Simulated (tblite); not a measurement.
**CH5OSb (SMILES C[O][SbH2]) at GFN2-xTB**

Aim: a geometry optimisation of CH5OSb. Input form: a Python script.

The calculation is run with tblite 0.8.0.

18 further runs of the same task are left out: 18 set aside as unsound or not needed.

### 1 The system as given

CH5OSb: 8 atoms, total charge 0, spin state singlet. SMILES: `C[O][SbH2]`. Geometry: a GFN2-xTB relaxation, a rough one for these elements and not checked as a minimum. This is one conformer, not always the lowest. The run starts from this shape.

Bond lengths: C1–O2 1.395 Å, O2–Sb3 1.993 Å, C1–H4 1.094 Å, C1–H5 1.094 Å, C1–H6 1.091 Å, Sb3–H7 1.716 Å, Sb3–H8 1.682 Å. Angles: C1–O2–Sb3 120.4°, O2–C1–H4 112.5°, O2–C1–H5 111.9°, O2–C1–H6 106.8°, O2–Sb3–H7 94.1°, O2–Sb3–H8 85.6°, H4–C1–H5 108.5°, H4–C1–H6 108.5°, H5–C1–H6 108.5°, H7–Sb3–H8 89.0°.

### 2 A geometry optimisation at GFN2-xTB

The input, geom.xyz:

```xyz
8

C     -0.480020     1.135640    -0.159140
O     -0.524600    -0.151370     0.376470
Sb     0.475300    -1.639820    -0.493930
H     -0.834250     1.171750    -1.194090
H      0.528700     1.558510    -0.122430
H     -1.137110     1.754830     0.452510
H      1.952260    -1.273860     0.299280
H      0.019710    -2.555680     0.841330
```

The input, script.py:

```python
import json
import numpy as np
from tblite.interface import Calculator
from tblite.interface import symbols_to_numbers
from scipy.optimize import minimize

symbols = list(map(str, np.loadtxt("geom.xyz", skiprows=2, usecols=0, dtype=str, ndmin=1)))
numbers = np.array(symbols_to_numbers(symbols))
positions = np.loadtxt("geom.xyz", skiprows=2, usecols=(1, 2, 3), ndmin=2) / 0.5291772

calc = Calculator("GFN2-xTB", numbers, positions, charge=0, uhf=0)
calc.set("verbosity", 0)
calc.set("accuracy", 0.01)
last, frames, energies, grads = [None], [], [], []

def fun(x):
    calc.update(x.reshape(-1, 3))
    last[0] = calc.singlepoint(last[0])
    return float(last[0].get('energy')), last[0].get('gradient').ravel()

def show(x):
    e, g = fun(x)
    frames.append(x.reshape(-1, 3).tolist())
    energies.append(e)
    grads.append(g.reshape(-1, 3).tolist())
    print(f"{len(energies) - 1:4d} {e:16.9f} {np.abs(g).max():12.3e} {np.linalg.norm(g):12.3e}")

print("step      energy/Eh       max grad     grad norm")
show(positions.ravel())
opt = minimize(fun, positions.ravel(), jac=True, method="BFGS", callback=show, options={"gtol": 3e-05, "maxiter": 500})
print("converged:", opt.success, "-", opt.message)
fun(opt.x)
wfn = last[0]
final = opt.x.reshape(-1, 3)
print("final geometry (angstrom)")
for s, p in zip(symbols, final * 0.529177210903):
    print(f"{s:<2} {p[0]:12.6f} {p[1]:12.6f} {p[2]:12.6f}")
print(f"E(total): {wfn.get('energy') * 2625.4996:.8f} kJ/mol")
eps = np.atleast_2d(wfn.get("orbital-energies")) * 27.211386
occ = np.atleast_2d(wfn.get("orbital-occupations"))
filled = occ.sum(axis=0) if eps.shape[0] == 1 else occ[0]
homo = np.nonzero(filled > 0.5)[0].max()
print("  MO   occupation   energy/eV")
for i in range(max(0, homo - 4), min(eps.shape[1], homo + 5)):
    print(f"{i + 1:4d} {filled[i]:10.4f} {eps[0, i]:12.4f}")
mu = wfn.get("dipole") * 2.541746
print(f"|mu|: {np.linalg.norm(mu):.4f} D, components " + " ".join(f"{c:.4f}" for c in mu))
q = wfn.get("charges")
print("Charges:", " ".join(f"{s}{i + 1}={c:+.4f}" for i, (s, c) in enumerate(zip(symbols, q))))
out = {k: np.asarray(wfn.get(k)).tolist() for k in ("energy", "gradient", "charges", "dipole", "orbital-energies", "orbital-occupations")}
out.update(symbols=symbols, positions=(positions * 0.529177210903).tolist(), final=final.tolist(), frames=frames, step_energies=energies, grads=grads, success=bool(opt.success))
json.dump(out, open("results.json", "w"))
```

Run with:

```
$ python script.py
```

The log of the run:

```text
step      energy/Eh       max grad     grad norm
   0    -10.957253178    5.169e-04    7.674e-04
   1    -10.957253594    1.733e-04    3.686e-04
   2    -10.957253773    1.295e-04    2.597e-04
   3    -10.957253866    1.099e-04    2.373e-04
   4    -10.957253947    7.057e-05    1.396e-04
   5    -10.957253965    3.219e-05    7.975e-05
   6    -10.957253974    2.478e-05    7.417e-05
converged: True - Optimization terminated successfully.
final geometry (angstrom)
C     -0.479469     1.135971    -0.159332
O     -0.524762    -0.150935     0.376197
Sb     0.475359    -1.639631    -0.493483
H     -0.834443     1.171244    -1.194035
H      0.529115     1.558640    -0.122542
H     -1.137645     1.754582     0.452888
H      1.951962    -1.274106     0.299228
H      0.019874    -2.555764     0.841079
E(total): -28768.26592517 kJ/mol
  MO   occupation   energy/eV
   6     2.0000     -14.0652
   7     2.0000     -11.8088
   8     2.0000     -11.7107
   9     2.0000     -11.2579
  10     2.0000     -10.5767
  11     0.0000      -6.0771
  12     0.0000      -5.7958
  13     0.0000      -1.4152
  14     0.0000       0.0971
|mu|: 2.2065 D, components 0.6537 -0.1098 -2.1045
Charges: C1=+0.0621 O2=-0.4008 Sb3=+0.3580 H4=+0.0107 H5=+0.0139 H6=+0.0444 H7=-0.0607 H8=-0.0275
```

Wall time 0.85 s (1 thread of Intel Xeon at 2.70GHz, shared host).

Step by step:

```tsv
step	energy from the first frame kept (eV)	largest force (eV/Å)
0	0.0000	0.0289
1	0.0000	0.0096
2	0.0000	0.0070
3	0.0000	0.0080
4	0.0000	0.0046
5	0.0000	0.0023
6	0.0000	0.0018
```

After the run. Bond lengths: C1–O2 1.395 Å, O2–Sb3 1.993 Å, C1–H4 1.094 Å, C1–H5 1.094 Å, C1–H6 1.091 Å, Sb3–H7 1.715 Å, Sb3–H8 1.682 Å. Angles: C1–O2–Sb3 120.4°, O2–C1–H4 112.5°, O2–C1–H5 111.9°, O2–C1–H6 106.7°, O2–Sb3–H7 94.1°, O2–Sb3–H8 85.7°, H4–C1–H5 108.6°, H4–C1–H6 108.5°, H5–C1–H6 108.5°, H7–Sb3–H8 89.0°.

### 3 Results

Level: GFN2-xTB.

| quantity | value |
| --- | --- |
| total energy at the end | -10.95725 Eh |
| dipole moment | 2.21 D |
| HOMO energy | -10.58 eV |
| LUMO energy | -6.08 eV |
| HOMO–LUMO gap | 4.50 eV |

In words: At the final geometry: Bond lengths: C1–O2 1.395 Å, O2–Sb3 1.993 Å, C1–H4 1.094 Å, C1–H5 1.094 Å, C1–H6 1.091 Å, Sb3–H7 1.715 Å, Sb3–H8 1.682 Å. Angles: C1–O2–Sb3 120.4°, O2–C1–H4 112.5°, O2–C1–H5 111.9°, O2–C1–H6 106.7°, O2–Sb3–H7 94.1°, O2–Sb3–H8 85.7°, H4–C1–H5 108.6°, H4–C1–H6 108.5°, H5–C1–H6 108.5°, H7–Sb3–H8 89.0°. The optimisation took 6 steps and changed the energy by -0.000 eV.
